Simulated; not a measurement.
# AcTe (wurtzite): response to moved atoms and strain

Aim: move atoms of AcTe (wurtzite) or strain its cell, and read the forces, the stress and the rise in energy. The start comes from a prototype table, not from a measured structure.

Computed with an electronic-structure code (DFT PBE, scalar-relativistic, plane waves, PAW, unless a step's input says otherwise).

**1. The system as given**

It takes space group P6_3mc (No. 186, hexagonal). Conventional cell: a = 4.589 Å, b = 4.589 Å, c = 10.364 Å, α = 90.00°, β = 90.00°, γ = 120.00°. Ac (site symmetry 3m) is surrounded by 4 Te at 3.21 to 3.31 Å. Te (site symmetry 3m) has 4 Ac at 3.21 to 3.31 Å as nearest neighbours.

Coordinates:

```
CELL_PARAMETERS angstrom
4.58950 0.00000 0.00000
-2.29475 3.97462 0.00000
0.00000 0.00000 10.36368
ATOMIC_POSITIONS crystal
Ac 0.66667 0.33333 0.96727
Ac 0.33333 0.66667 0.46727
Te 0.66667 0.33333 0.65793
Te 0.33333 0.66667 0.15793
```

An earlier run at PBE left this cell at 47.262 Å³/atom and 0.01 GPa (8×8×4 mesh).

The changes: atom 4 (Te) moved 0.02 Å along z; atom 3 (Te) moved 0.05 Å along y; strain e6 = +0.03, atoms carried along; strain e6 = +0.02, atoms carried along.

**2. Atom 4 (Te) moved 0.02 Å along z**

Contents of input.yaml:

```yaml
crystal:
  lattice:
    - [4.5894981718, 0.0, 0.0]
    - [-2.2947490859, 3.9746220074, 0.0]
    - [0.0, 0.0, 10.3636827888]
  atoms:
    - { symbol: Ac, position: [0.6666666667, 0.3333333333, -0.0327294762] }
    - { symbol: Ac, position: [0.3333333333, 0.6666666667, 0.4672705238] }
    - { symbol: Te, position: [0.6666666667, 0.3333333333, 0.6579294762] }
    - { symbol: Te, position: [0.3333333333, 0.6666666667, 0.1598592921] }
basis:
  ecutwfc: 600
  ecutrho_ratio: 5
kpoints:
  mp_grid: { grid: [8, 8, 4] }
hamiltonian:
  xc: pbe
scf:
  occupations: { method: gaussian, width: 0.05 }
output:
  forces: true
  stress: true
  eigenvalues: true
```

Output, shortened:

```text
Warning: RAYON_NUM_THREADS=2 ignored (pool sized by the plan → 2); use --threads N
[...]
Pseudopotentials: kind: paw
Pseudopotential: Ac, paw, valence charge 21, recommended cutoff 590 eV (normal), Ac.paw
Pseudopotential: Te, paw, valence charge 16, recommended cutoff 420 eV (normal), Te.paw
Functional definition: PBE
[...]
Crystal: 4 atoms, lattice volume = 189.049 Å³
Basis set: ecut = 600 eV, 6263 PW (Γ), exchange–correlation on 90×90×192 points (8 copies of the dense FFT grid, shifted against one another)
Bands: 45, of which v1, the nominal top of the filled ones, is band 37 counted from 1 (36 counted from 0)
Symmetry: 6 space group operations
Space group: P3m1 (ITA 156), of the structure as read, at distance tolerance 5.7e-5 Å
k-points: 35 of 256 (time reversal used)
[...]
SCF iter   1: F=—  HF=-46035.273095 eV  |F-HF|=—  |Δ(HF+E_count)|=         —  Δρ=3.99e-2  dr2=7.45e0  ethr=3.10e-3  ⟨swp⟩=16.2  Hψ=9599  notcnv=0  defer=5
[...]
SCF iter  13: F=-46032.906442 eV  HF=-46032.906442 eV  |F-HF|=3.29e-9  |Δ(HF+E_count)|=   3.59e-9  Δρ=1.33e-6  dr2=8.98e-9  ethr=1.35e-10  ⟨swp⟩=5.0  Hψ=4738  notcnv=0
[...]
SCF converged after 13 iterations
Free energy (F): -46032.906442 eV
[...]
E sigma→0 (E₀):  -46032.901831 eV
Entropy (-TS):   -0.009221 eV (-2.305 meV/atom)
Fermi energy:    8.945844 eV
[...]
--- Forces (eV/Å), atoms counted from 1 ---
  atom   1  Ac     0.00000000     0.00000000     0.06589696
  atom   2  Ac     0.00000000     0.00000000     0.07157118
  atom   3  Te     0.00000000    -0.00000000    -0.02641622
  atom   4  Te    -0.00000000     0.00000000    -0.11102787
[...]
--- Stress (GPa, compression-positive) ---
       -0.030477       0.000000      -0.000000
        0.000000      -0.030477      -0.000000
       -0.000000      -0.000000      -0.011239
  P = ⅓ Tr σ = -0.0241 GPa (-0.241 kbar)
--- Band table (eV; the first three rows and the last of 35) ---
[...]
```

Run time: 42 s. Hardware: 2 threads of an x86-64 CPU, shared host; peak memory 1 GiB.

In short: volume 47.262 Å³/atom, pressure -0.02 GPa, metallic.

Forces on the atoms, as numbers:

| atom | x (eV/Å) | y (eV/Å) | z (eV/Å) |
| --- | --- | --- | --- |
| Ac1 | 0.000 | 0.000 | 0.066 |
| Ac2 | 0.000 | 0.000 | 0.072 |
| Te3 | 0.000 | 0.000 | -0.026 |
| Te4 | 0.000 | 0.000 | -0.111 |

**3. Atom 3 (Te) moved 0.05 Å along y**

Edit input.yaml of step 2 so:

```diff
@@ -8,4 +8,4 @@
     - { symbol: Ac, position: [0.3333333333, 0.6666666667, 0.4672705238] }
-    - { symbol: Te, position: [0.6666666667, 0.3333333333, 0.6579294762] }
-    - { symbol: Te, position: [0.3333333333, 0.6666666667, 0.1598592921] }
+    - { symbol: Te, position: [0.672956573, 0.3459131459, 0.6579294762] }
+    - { symbol: Te, position: [0.3333333333, 0.6666666667, 0.1579294762] }
 basis:
```

Output, shortened:

```text
Warning: RAYON_NUM_THREADS=2 ignored (pool sized by the plan → 2); use --threads N
[...]
[... 4 set-up lines as earlier in the session ...]
[...]
Crystal: 4 atoms, lattice volume = 189.049 Å³
Basis set: ecut = 600 eV, 6263 PW (Γ), exchange–correlation on 90×90×192 points (8 copies of the dense FFT grid, shifted against one another)
Bands: 45, of which v1, the nominal top of the filled ones, is band 37 counted from 1 (36 counted from 0)
Symmetry: 2 space group operations
Space group: Cm (ITA 8), of the structure as read, at distance tolerance 5.7e-5 Å
k-points: 78 of 256 (time reversal used)
[...]
SCF iter   1: F=—  HF=-46035.276943 eV  |F-HF|=—  |Δ(HF+E_count)|=         —  Δρ=4.00e-2  dr2=7.45e0  ethr=3.10e-3  ⟨swp⟩=16.6  Hψ=21713  notcnv=0  defer=14
[...]
SCF iter  11: F=-46032.905708 eV  HF=-46032.905708 eV  |F-HF|=7.72e-8  |Δ(HF+E_count)|=   1.26e-7  Δρ=3.15e-6  dr2=9.63e-8  ethr=1.35e-10  ⟨swp⟩=22.0  Hψ=21093  notcnv=0
[...]
SCF converged after 11 iterations
Free energy (F): -46032.905708 eV
[...]
E sigma→0 (E₀):  -46032.901125 eV
Entropy (-TS):   -0.009166 eV (-2.291 meV/atom)
Fermi energy:    8.955136 eV
[...]
--- Forces (eV/Å), atoms counted from 1 ---
  atom   1  Ac     0.00000000    -0.01059924     0.00321333
  atom   2  Ac     0.00000000     0.08100160    -0.00236171
  atom   3  Te     0.00000000    -0.07252027     0.00211121
  atom   4  Te     0.00000000     0.00223992    -0.00291468
[...]
--- Stress (GPa, compression-positive) ---
        0.198139       0.000000       0.000000
        0.000000      -0.100732      -0.152281
        0.000000      -0.152281      -0.064152
  P = ⅓ Tr σ = 0.0111 GPa (0.111 kbar)
--- Band table (eV; the first three rows and the last of 78) ---
[...]
```

It took 74 s on 2 threads of an x86-64 CPU, shared host; peak memory 1.3 GiB.

Read off: volume 47.262 Å³/atom, pressure 0.01 GPa, no gap.

Forces on the atoms, as numbers:

```
atom  x (eV/Å)  y (eV/Å)  z (eV/Å)
 Ac1     0.000    -0.011     0.003
 Ac2     0.000     0.081    -0.002
 Te3     0.000    -0.073     0.002
 Te4     0.000     0.002    -0.003
```

**4. Strain e6 = +0.03, atoms carried along**

Contents of input.yaml:

```yaml
crystal:
  lattice:
    - [4.5894981718, 0.0688424726, 0.0]
    - [-2.2351297558, 3.9402007711, 0.0]
    - [0.0, 0.0, 10.3636827888]
  atoms:
    - { symbol: Ac, position: [0.6666666667, 0.3333333333, -0.0327294762] }
    - { symbol: Ac, position: [0.3333333333, 0.6666666667, 0.4672705238] }
    - { symbol: Te, position: [0.6666666667, 0.3333333333, 0.6579294762] }
    - { symbol: Te, position: [0.3333333333, 0.6666666667, 0.1579294762] }
basis:
  ecutwfc: 600
  ecutrho_ratio: 5
kpoints:
  mp_grid: { grid: [8, 8, 4] }
hamiltonian:
  xc: pbe
scf:
  occupations: { method: gaussian, width: 0.05 }
output:
  forces: true
  stress: true
  eigenvalues: true
```

Output, shortened:

```text
Warning: RAYON_NUM_THREADS=2 ignored (pool sized by the plan → 2); use --threads N
[...]
[... 4 set-up lines as earlier in the session ...]
[...]
Crystal: 4 atoms, lattice volume = 189.007 Å³
Basis set: ecut = 600 eV, 6307 PW (Γ), exchange–correlation on 90×90×192 points (8 copies of the dense FFT grid, shifted against one another)
Bands: 45, of which v1, the nominal top of the filled ones, is band 37 counted from 1 (36 counted from 0)
[... 1 set-up line as earlier in the session ...]
Space group: P21 (ITA 4), of the structure as read, at distance tolerance 5.7e-5 Å
k-points: 102 of 256 (time reversal used)
[...]
SCF iter   1: F=—  HF=-46035.275349 eV  |F-HF|=—  |Δ(HF+E_count)|=         —  Δρ=4.00e-2  dr2=7.46e0  ethr=3.10e-3  ⟨swp⟩=16.9  Hψ=28745  notcnv=0  defer=11
[...]
SCF iter  10: F=-46032.901121 eV  HF=-46032.901121 eV  |F-HF|=4.36e-8  |Δ(HF+E_count)|=   1.12e-6  Δρ=6.17e-6  dr2=9.69e-8  ethr=1.35e-10  ⟨swp⟩=21.1  Hψ=32641  notcnv=0
[...]
SCF converged after 10 iterations
Free energy (F): -46032.901121 eV
[...]
E sigma→0 (E₀):  -46032.896579 eV
Entropy (-TS):   -0.009085 eV (-2.271 meV/atom)
Fermi energy:    8.957153 eV
[...]
--- Forces (eV/Å), atoms counted from 1 ---
  atom   1  Ac     0.10719242    -0.00172621     0.00003105
  atom   2  Ac    -0.10719242     0.00172621     0.00003105
  atom   3  Te     0.10704167    -0.00134793    -0.00012716
  atom   4  Te    -0.10704167     0.00134793    -0.00012716
[...]
--- Stress (GPa, compression-positive) ---
        0.072856      -0.363936       0.000000
       -0.363936       0.057874       0.000000
        0.000000       0.000000      -0.055224
  P = ⅓ Tr σ = 0.0252 GPa (0.252 kbar)
--- Band table (eV; the first three rows and the last of 102) ---
[...]
```

Wall time 94 s (2 threads of an x86-64 CPU, shared host); peak memory 1.5 GiB.

Read off: volume 47.252 Å³/atom, pressure 0.03 GPa, no gap.

Forces on the atoms, as numbers:

```csv
atom,x (eV/Å),y (eV/Å),z (eV/Å)
Ac1,0.107,-0.002,0.000
Ac2,-0.107,0.002,0.000
Te3,0.107,-0.001,0.000
Te4,-0.107,0.001,0.000
```

**5. Strain e6 = +0.02, atoms carried along**

Edit input.yaml of step 4 so:

```diff
@@ -2,4 +2,4 @@
   lattice:
-    - [4.5894981718, 0.0688424726, 0.0]
-    - [-2.2351297558, 3.9402007711, 0.0]
+    - [4.5894981718, 0.0458949817, 0.0]
+    - [-2.2550028658, 3.9516745165, 0.0]
     - [0.0, 0.0, 10.3636827888]
```

Output, shortened:

```text
Warning: RAYON_NUM_THREADS=2 ignored (pool sized by the plan → 2); use --threads N
[...]
[... 4 set-up lines as earlier in the session ...]
[...]
Crystal: 4 atoms, lattice volume = 189.030 Å³
Basis set: ecut = 600 eV, 6275 PW (Γ), exchange–correlation on 90×90×192 points (8 copies of the dense FFT grid, shifted against one another)
Bands: 45, of which v1, the nominal top of the filled ones, is band 37 counted from 1 (36 counted from 0)
[... 2 set-up lines as earlier in the session ...]
k-points: 102 of 256 (time reversal used)
[...]
SCF iter   1: F=—  HF=-46035.277044 eV  |F-HF|=—  |Δ(HF+E_count)|=         —  Δρ=4.00e-2  dr2=7.45e0  ethr=3.10e-3  ⟨swp⟩=16.7  Hψ=28659  notcnv=0  defer=10
[...]
SCF iter  10: F=-46032.904707 eV  HF=-46032.904707 eV  |F-HF|=5.69e-8  |Δ(HF+E_count)|=   1.24e-6  Δρ=6.05e-6  dr2=9.93e-8  ethr=1.35e-10  ⟨swp⟩=21.0  Hψ=32736  notcnv=0
[...]
SCF converged after 10 iterations
Free energy (F): -46032.904707 eV
[...]
E sigma→0 (E₀):  -46032.900022 eV
Entropy (-TS):   -0.009369 eV (-2.342 meV/atom)
Fermi energy:    8.955596 eV
[...]
--- Forces (eV/Å), atoms counted from 1 ---
  atom   1  Ac     0.07155232    -0.00073924     0.00166344
  atom   2  Ac    -0.07155232     0.00073924     0.00166344
  atom   3  Te     0.07152276    -0.00056463    -0.00176171
  atom   4  Te    -0.07152276     0.00056463    -0.00176171
[...]
--- Stress (GPa, compression-positive) ---
        0.056437      -0.242390       0.000000
       -0.242390       0.049537       0.000000
        0.000000       0.000000      -0.063835
  P = ⅓ Tr σ = 0.0140 GPa (0.140 kbar)
--- Band table (eV; the first three rows and the last of 102) ---
[...]
```

Run time: 93 s. Hardware: 2 threads of an x86-64 CPU, shared host; peak memory 1.5 GiB.

Read off: volume 47.258 Å³/atom, pressure 0.01 GPa, no gap.

Forces on the atoms, as numbers:

```csv
atom,x (eV/Å),y (eV/Å),z (eV/Å)
Ac1,0.072,-0.001,0.002
Ac2,-0.072,0.001,0.002
Te3,0.072,-0.001,-0.002
Te4,-0.072,0.001,-0.002
```

**6. Results**

| change | change of free energy (meV/atom) | largest force (eV/Å) | largest change of stress (GPa) |
| --- | --- | --- | --- |
| atom 4 (Te) moved 0.02 Å along z | 0.28 | 0.111 | 0.07 |
| atom 3 (Te) moved 0.05 Å along y | 0.47 | 0.081 | 0.16 |
| strain e6 = +0.03, atoms carried along | 1.61 | 0.107 | 0.36 |
| strain e6 = +0.02, atoms carried along | 0.72 | 0.072 | 0.24 |

Moving atom 4 by 0.02 Å meets a restoring force of 0.111 eV/Å along the move, a force constant of about 5.6 eV/Å². Moving atom 3 by 0.05 Å meets a restoring force of 0.073 eV/Å along the move, a force constant of about 1.5 eV/Å². The strain e6 = +0.03 changes that stress component by -0.36 GPa (compression positive), a ratio of 12 GPa; that is a secant over a finite strain with the atoms carried along, not the elastic constant. The strain e6 = +0.02 changes that stress component by -0.24 GPa (compression positive), a ratio of 12 GPa; that is a secant over a finite strain with the atoms carried along, not the elastic constant. Not one of these changes lowers the energy. No spin–orbit coupling, a notable omission for heavy elements.
